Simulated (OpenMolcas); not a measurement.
# A workflow on C2H5AlBN (SMILES B[C]1=C[NH][AlH]1), part 2 of 3

OpenMolcas 26.06. The steps go on from the part before.

## Step 5: An energy scan at SC-NEVPT2(2,2)/ANO-RCC-VDZP (DKH2, RICD fitting, pt2 variant SC-NEVPT2) (run 4)

The input, step4.input:

```
* C2H5AlBN NEVPT2
>>> COPY $CurrDir/step2.RasOrb $Project.RasOrb
>>> ForEach K in (1, 2, 3, 4, 5, 6, 7, 8, 9)
&GATEWAY
Coord = $CurrDir/point$K.xyz
Basis = ANO-RCC-VDZP
Group = NoSym
RICD
&SEWARD
&RASSCF
FileOrb = $Project.RasOrb
Spin = 1
Nactel = 2 0 0
Inactive = 20
Ras2 = 2
OrbListing = Nothing
OrbAppear = Compact
&CASPT2
SC-NEVPT2
Frozen = 9
>>> EndDo
```

Launch:

```bash
export MOLCAS_MEM=1860
pymolcas step4.input > step4.log
```

The log of the run:

```text
--- Start Module: gateway ---

                                              &GATEWAY

                       available to each process: 1.9 GB of memory, 1 thread

++    Symmetry information:
      ---------------------

                    Character Table for C1

                             E
                    a        1  x, y, xy, Rz, z, xz, Ry, yz, Rx, I
--

++    Basis set information:
      ----------------------

      Basis set label: B.ANO-RCC...3S2P1D.

      Electronic valence basis set:
      ------------------
      Associated Effective Charge   5.000000 au
      Associated Actual Charge      5.000000 au
      Nuclear Model: Point charge

      Shell  nPrim  nBasis  Cartesian Spherical Contaminant
         s      14       3        X
         p       9       2        X
         d       5       1                 X

      Basis set label: C.ANO-RCC...3S2P1D.

      Electronic valence basis set:
      ------------------
      Associated Effective Charge   6.000000 au
      Associated Actual Charge      6.000000 au
      Nuclear Model: Point charge

      Shell  nPrim  nBasis  Cartesian Spherical Contaminant
         s      14       3        X
         p       9       2        X
         d       4       1                 X

      Basis set label: N.ANO-RCC...3S2P1D.

      Electronic valence basis set:
      ------------------
      Associated Effective Charge   7.000000 au
      Associated Actual Charge      7.000000 au
      Nuclear Model: Point charge

      Shell  nPrim  nBasis  Cartesian Spherical Contaminant
         s      14       3        X
         p       9       2        X
         d       4       1                 X

      Basis set label: AL.ANO-RCC...4S3P1D.

      Electronic valence basis set:
      ------------------
      Associated Effective Charge  13.000000 au
      Associated Actual Charge     13.000000 au
      Nuclear Model: Point charge

      Shell  nPrim  nBasis  Cartesian Spherical Contaminant
         s      17       4        X
         p      12       3        X
         d       5       1                 X

      Basis set label: H.ANO-RCC...2S1P.

      Electronic valence basis set:
      ------------------
      Associated Effective Charge   1.000000 au
      Associated Actual Charge      1.000000 au
      Nuclear Model: Point charge

      Shell  nPrim  nBasis  Cartesian Spherical Contaminant
         s       8       2        X
         p       4       1        X
--

++    Molecular structure info:
      -------------------------

                    ************************************************
                    **** Cartesian Coordinates / bohr, angstrom ****
                    ************************************************

     Center  Label                x              y              z                     x              y              z
        1      B1              -2.579884       1.021864      -2.632411             -1.365216       0.540747      -1.393012
        2      C2              -0.483800       0.390884      -0.856258             -0.256016       0.206847      -0.453112
        3      C3              -0.807321      -0.958569       1.375698             -0.427216      -0.507253       0.727988
[... 6 lines of this table left out ...]
       10      H10              5.869837       1.132980      -0.068998              3.106184       0.599547      -0.036512

                    ***************************************
                    *    InterNuclear Distances / bohr    *
                    ***************************************

               1 B1            2 C2            3 C3            4 N4            5 AL5           6 H6
    1 B1       0.000000
    2 C2       2.818941        0.000000
    3 C3       4.809265        2.628177        0.000000
    4 N4       7.055080        4.385767        2.570496        0.000000
[... 5 lines of this table left out ...]
   10 H10      8.830698        6.445090        7.144660        5.875411        2.986904       10.599905

               7 H7            8 H8            9 H9           10 H10
    7 H7       0.000000
    8 H8       7.669179        0.000000
    9 H9      10.594264        4.580291        0.000000
   10 H10      9.329942        9.193853        7.248452        0.000000

                    *******************************************
                    *    InterNuclear Distances / angstrom    *
                    *******************************************

               1 B1            2 C2            3 C3            4 N4            5 AL5           6 H6
    1 B1       0.000000
    2 C2       1.491719        0.000000
    3 C3       2.544954        1.390772        0.000000
    4 N4       3.733388        2.320848        1.360248        0.000000
[... 5 lines of this table left out ...]
   10 H10      4.673004        3.410595        3.780791        3.109134        1.580602        5.609228

               7 H7            8 H8            9 H9           10 H10
    7 H7       0.000000
    8 H8       4.058355        0.000000
    9 H9       5.606243        2.423786        0.000000
   10 H10      4.937193        4.865178        3.835715        0.000000

[... 157 lines left out ...]
                                         RASSCF iterations: Energy and convergence statistics
[... 22 lines left out ...]
      conf/sym  11     Coeff  Weight
[... 24 lines left out ...]
      Final state energy(ies):
[... 86 lines left out ...]
      Spin density orbitals for root   1 are written to the SPDORB.1 file
[... 93 lines left out ...]
      Reference energy:        -400.2244402868
[... 16 lines left out ...]
      Total energy:            -400.7942398487
[... 325 lines left out ...]
      Convergence after 11 iterations
[... 16 lines left out ...]
      Natural orbitals and occupation numbers for root  1
[... 23 lines left out ...]
::    RASSCF root number  1 Total energy:   -400.23426766
[... 95 lines left out ...]
 ###    WARNING: User changed nr of frozen orbitals.                         ###
[... 84 lines left out ...]
      Total energy:            -400.8033793391
[... 15 lines left out ...]
      Reference weight:           0.82255
[... 331 lines left out ...]
      Note: transformation to natural orbitals
[... 12 lines left out ...]
      *                                                    Final results                                                     *
[... 20 lines left out ...]
      Von Neumann Entropy (Root   1) =  0.08943
[... 140 lines left out ...]
      Imaginary shift                            0.00
[... 40 lines left out ...]
      Reference weight:           0.82230
[... 27 lines left out ...]
::    SC-NEVPT2 Root  1     Total energy:   -400.79972899
[... 320 lines left out ...]
      printout of CI-coefficients larger than  0.05 for root  1
[... 12 lines left out ...]
++    Final optimization conditions:
[... 46 lines left out ...]
      Dipole Moment (debye):
[... 129 lines left out ...]
 Compute H0 matrices for state    1
[... 29 lines left out ...]
  FINAL SC-NEVPT2 RESULT:
[... 248 lines left out ...]
      Nuclear repulsion energy =  178.44149875
[... 90 lines left out ...]
      energy=    -400.187571
[... 15 lines left out ...]
      RASSCF energy for state  1                   -400.18757061
[... 97 lines left out ...]
      Natural orbitals for root   1 are written to the RASORB.1 file
[... 92 lines left out ...]
  FINAL PC-NEVPT2 RESULT:
[... 15 lines left out ...]
      Reference energy:        -400.1875706088
[... 315 lines left out ...]
                                         RASSCF iterations: Energy and convergence statistics
[... 22 lines left out ...]
      conf/sym  11     Coeff  Weight
[... 24 lines left out ...]
      Final state energy(ies):
[... 88 lines left out ...]
      Spin density orbitals for root   1 are written to the SPDORB.1 file
[... 93 lines left out ...]
      Reference energy:        -400.1544193402
[... 16 lines left out ...]
      Total energy:            -400.7187613470
[... 322 lines left out ...]
      Convergence after 12 iterations
[... 16 lines left out ...]
      Natural orbitals and occupation numbers for root  1
[... 23 lines left out ...]
::    RASSCF root number  1 Total energy:   -400.12341297
[... 97 lines left out ...]
 ###    WARNING: User changed nr of frozen orbitals.                         ###
[... 84 lines left out ...]
      Total energy:            -400.6866547837
[... 15 lines left out ...]
      Reference weight:           0.82112
[... 328 lines left out ...]
      Note: transformation to natural orbitals
[... 12 lines left out ...]
      *                                                    Final results                                                     *
[... 20 lines left out ...]
      Von Neumann Entropy (Root   1) =  0.71990
[... 142 lines left out ...]
      Imaginary shift                            0.00
[... 40 lines left out ...]
      Reference weight:           0.82095
[... 27 lines left out ...]
::    SC-NEVPT2 Root  1     Total energy:   -400.65992340
[... 317 lines left out ...]
      printout of CI-coefficients larger than  0.05 for root  1
[... 12 lines left out ...]
++    Final optimization conditions:
[... 46 lines left out ...]
      Dipole Moment (debye):
[... 11 lines left out ...]
      LoProp population analysis for root number:  1
      -----------------------------------------------

++    LoProp analysis:
      ----------------

++    Static properties:
      ------------------

      LoProp Charges per center

                   B1       C2       C3       N4       AL5      H6       H7       H8       H9       H10
      Nuclear      5.0000   6.0000   6.0000   7.0000  13.0000   1.0000   1.0000   1.0000   1.0000   1.0000
      Electronic  -5.0592  -6.5230  -5.8012  -7.6077 -12.1793  -1.0240  -1.0187  -0.8822  -0.7658  -1.1388

      Total       -0.0592  -0.5230   0.1988  -0.6077   0.8207  -0.0240  -0.0187   0.1178   0.2342  -0.1388
--

      Natural Bond Order analysis for root number:  1

++    Natural Bond Order analysis
      ---------------------------
      Based on LoProp computed density
      -------------------------------------------------------------------------------------
      Atom A       Atom B       Bond Order
      -------------------------------------------------------------------------------------
      NBO located      0.996 non-bonded electrons on atom B1
      NBO located      0.999 non-bonded electrons on atom C2
      NBO located      0.997 non-bonded electrons on atom C3
      NBO located      0.998 non-bonded electrons on atom N4
      NBO located      1.013 non-bonded electrons on atom AL5
      NBO located      1.000 non-bonded electrons on atom AL5
      NBO located      0.999 non-bonded electrons on atom AL5
      NBO located      0.999 non-bonded electrons on atom AL5
      NBO located      0.999 non-bonded electrons on atom AL5
      The remaining   15.205 electrons are to be considered as diffuse
--

--

      Average orbitals are written to the RASORB file
      Natural orbitals for root   1 are written to the RASORB.1 file
      Spin density orbitals for root   1 are written to the SPDORB.1 file

--- Stop Module: rasscf /rc=_RC_ALL_IS_WELL_ ---
--- Module rasscf spent 2 seconds ---

--- Start Module: caspt2 ---

                                              &CASPT2

                       available to each process: 1.9 GB of memory, 1 thread

 ###############################################################################
 ###    WARNING: User changed nr of frozen orbitals.                         ###
 ###############################################################################

++    Wave function specifications:
      -----------------------------

      Number of closed shell electrons          22
      Number of electrons in active shells       2
      Max number of holes in RAS1 space          0
      Max number of electrons in RAS3 space      0
      Number of inactive orbitals               11
      Number of active orbitals                  2
      Number of secondary orbitals              77
      Spin quantum number                      0.0
      State symmetry                             1
      Number of CSFs                             3
      Number of CASSCF root(s) available         1
      NEVPT2 state passed to geometry opt.       1
      A file JOBMIX will be created
      This is a CASSCF or RASSCF reference function
--

++    Orbital specifications:
      -----------------------

      Symmetry species                           1
                                                 a
      Frozen orbitals                            9
      Inactive orbitals                         11
      Active orbitals                            2
      Secondary orbitals                        77
      Deleted orbitals                           0
      Number of basis functions                 99
--

++    NEVPT2 specifications:
      ----------------------

      Type of calculation                        SS-NEVPT2
      Internal contraction for energies          partially and strongly contracted
                                                 (PC-NEVPT2 and SC-NEVPT2)
      Denominator threshold for SC-NEVPT2        1.00E-09
      Fock operator                              state-specific
      0th-order Hamiltonian                      DYALL
      IPEA shift                                 0.00
      Real shift                                 0.00
      Imaginary shift                            0.00
      The input orbitals will be transformed to quasi-canonical
--

--------------------------------------------------------------------------------
 Estimated memory requirements:
  POLY3 :                   250070
  RHS:                      678796
  SIGMA :                   646396
  PRPCTL:                        0
 Available workspace:    232483428

++ NEVPT2 computation for group   1

********************************************************************************
 Multi-State initialization phase begins for group   1
--------------------------------------------------------------------------------
********************************************************************************
 Compute H0 matrices for state    1
--------------------------------------------------------------------------------
--------------------------------------------------------------------------------
 H0 matrices have been computed.

********************************************************************************
  NEVPT2 EQUATION SOLUTION
--------------------------------------------------------------------------------

  Total nr of NEVPT2 parameters:
   Before reduction:      527868
   After  reduction:      514833

 Variance of |WF0>:       1.7561453250
-----------------------------------------------------------------------------------------------------------------------------

  FINAL PC-NEVPT2 RESULT:

      Reference energy:        -400.0837317229
      E2 (Non-variational):      -0.5603725143
      E2 (Variational):          -0.5603725143
      Total energy:            -400.6441042372
      Residual norm:              0.0000000000
      Reference weight:           0.82170

      Contributions to the PC-NEVPT2 correlation energy
      Active & Virtual Only:         -0.0003485263
      One Inactive Excited:          -0.0242888267
      Two Inactive Excited:          -0.5357351614

  FINAL SC-NEVPT2 RESULT:

      Reference energy:        -400.0837317229
      E2 (Non-variational):      -0.5603255829
      E2 (Variational):          -0.5603255829
      Total energy:            -400.6440573058
      Residual norm:              0.0000000000
      Reference weight:           0.82182

      Contributions to the SC-NEVPT2 correlation energy
      Active & Virtual only:         -0.0003485434
      One Inactive Excited:          -0.0242445114
      Two Inactive Excited:          -0.5357325281

   (Skip denominator check etc. with SC-NEVPT2 wavefunction)

   (Skipping property calculation,
    use PROP keyword to activate)
--

  Total SC-NEVPT2 energies:
::    SC-NEVPT2 Root  1     Total energy:   -400.64405731

  A NEW JOBIPH FILE NAMED 'JOBMIX' IS PREPARED.
********************************************************************************
--- Stop Module: caspt2 /rc=_RC_ALL_IS_WELL_ ---

>>> END FOREACH

.##################.
.# Happy landing! #.
.##################.

    Timing: Wall=53.13 User=49.19 System=3.81
```

It took 54 s on 1 thread of Intel Xeon 6975P-C (Granite Rapids), shared host; peak memory 0.081 GiB.

The scan, from its lowest point:

```
H6–B1 (Å)  energy (kJ/mol)
    1.086             23.9
    1.207              0.0
    1.327              9.5
    1.508             54.0
    1.750            131.3
    2.051            222.1
    2.413            306.5
    2.896            376.6
    3.620            418.2
```

(Part 2 of 3 ends here.)
